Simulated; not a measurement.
# TaAgO3: the cost of one run

All numbers are computed with the Python package of the program. Level of theory: DFT PBEsol, plane waves, PAW.

## (1) The structure

It takes space group R3c (No. 161, trigonal). Conventional cell: a = 5.528 Å, b = 5.528 Å, c = 13.716 Å, α = 90.00°, β = 90.00°, γ = 120.00°. Ta (site symmetry 3) has 6 O at 1.94 to 2.03 Å in its first shell of neighbours. Ag (site symmetry 3) is surrounded by 9 O at 2.46 to 2.81 Å. O (site symmetry 1) is surrounded by 2 Ta at 1.94 to 2.03 Å and 3 Ag at 2.46 to 2.81 Å.

No structure file is read: the coordinates are typed or built in the script.

## (2) The script

Input file run_dfpt.py:

```python
"""DFPT phonons of TaAgO3."""

from pathlib import Path

import dft as az
import numpy as np


def main() -> None:
    vectors = np.array([
        [2.76405, 1.595825, 4.571967],
        [-2.76405, 1.595825, 4.571967],
        [0.0, -3.19165, 4.571967],
    ])
    crystal = (
        az.Lattice.of(vectors)
        .atom("Ta", [0.0, 0.0, 0.0])
        .atom("Ta", [0.5, 0.5, 0.5])
        .atom("Ag", [0.2492, 0.2492, 0.2492])
        .atom("Ag", [0.7492, 0.7492, 0.7492])
        .atom("O", [0.8108, 0.7009, 0.2413])
        .atom("O", [0.2413, 0.8108, 0.7009])
        .atom("O", [0.7009, 0.2413, 0.8108])
        .atom("O", [0.7413, 0.2009, 0.3108])
        .atom("O", [0.2009, 0.3108, 0.7413])
        .atom("O", [0.3108, 0.7413, 0.2009])
    )

    model = (
        crystal.calculation()
        .functional("pbesol")
        .basis(16 * az.Ha)
        .occupations("Fixed")  # no smearing
        .kpoints(6, 6, 6)
        .phonons("dfpt", points=[(0, 0, 0), (0.5, 0.5, 0.5)])
    )
    result = model.run(threads=1, runs_dir="runs")
    ph = result.phonons

    for q in ph.qpoints:
        print("q =", np.round(q.q_frac, 3), "1/cm:", " ".join(f"{w:.1f}" for w in q.omega_inv_cm))


if __name__ == "__main__":
    main()
```

## (3) The calls as engine input

The engine receives this input:

```yaml
crystal:
  lattice:
    - [2.76405, 1.595825, 4.571967]
    - [-2.76405, 1.595825, 4.571967]
    - [0.0, -3.19165, 4.571967]
  atoms:
    - { symbol: Ta, position: [0.0, 0.0, 0.0] }
    - { symbol: Ta, position: [0.5, 0.5, 0.5] }
    - { symbol: Ag, position: [0.2492, 0.2492, 0.2492] }
    - { symbol: Ag, position: [0.7492, 0.7492, 0.7492] }
    - { symbol: O, position: [0.8108, 0.7009, 0.2413] }
    - { symbol: O, position: [0.2413, 0.8108, 0.7009] }
    - { symbol: O, position: [0.7009, 0.2413, 0.8108] }
    - { symbol: O, position: [0.7413, 0.2009, 0.3108] }
    - { symbol: O, position: [0.2009, 0.3108, 0.7413] }
    - { symbol: O, position: [0.3108, 0.7413, 0.2009] }
basis:
  ecutwfc: 435.382179935808
kpoints:
  mp_grid:
    grid: [6, 6, 6]
hamiltonian:
  xc: pbesol
scf:
  occupations:
    method: fixed
phonons:
  method: dfpt
  qpoints:
    - [0.0, 0.0, 0.0]
    - [0.5, 0.5, 0.5]
```

## (4) Running it

Started as:

```
$ python run_dfpt.py
```

**Question.** How long does this script take on 1 thread of Arm Neoverse V2, shared host, and how much memory does it need?

About 22 min, with a peak of 2.1 GiB.
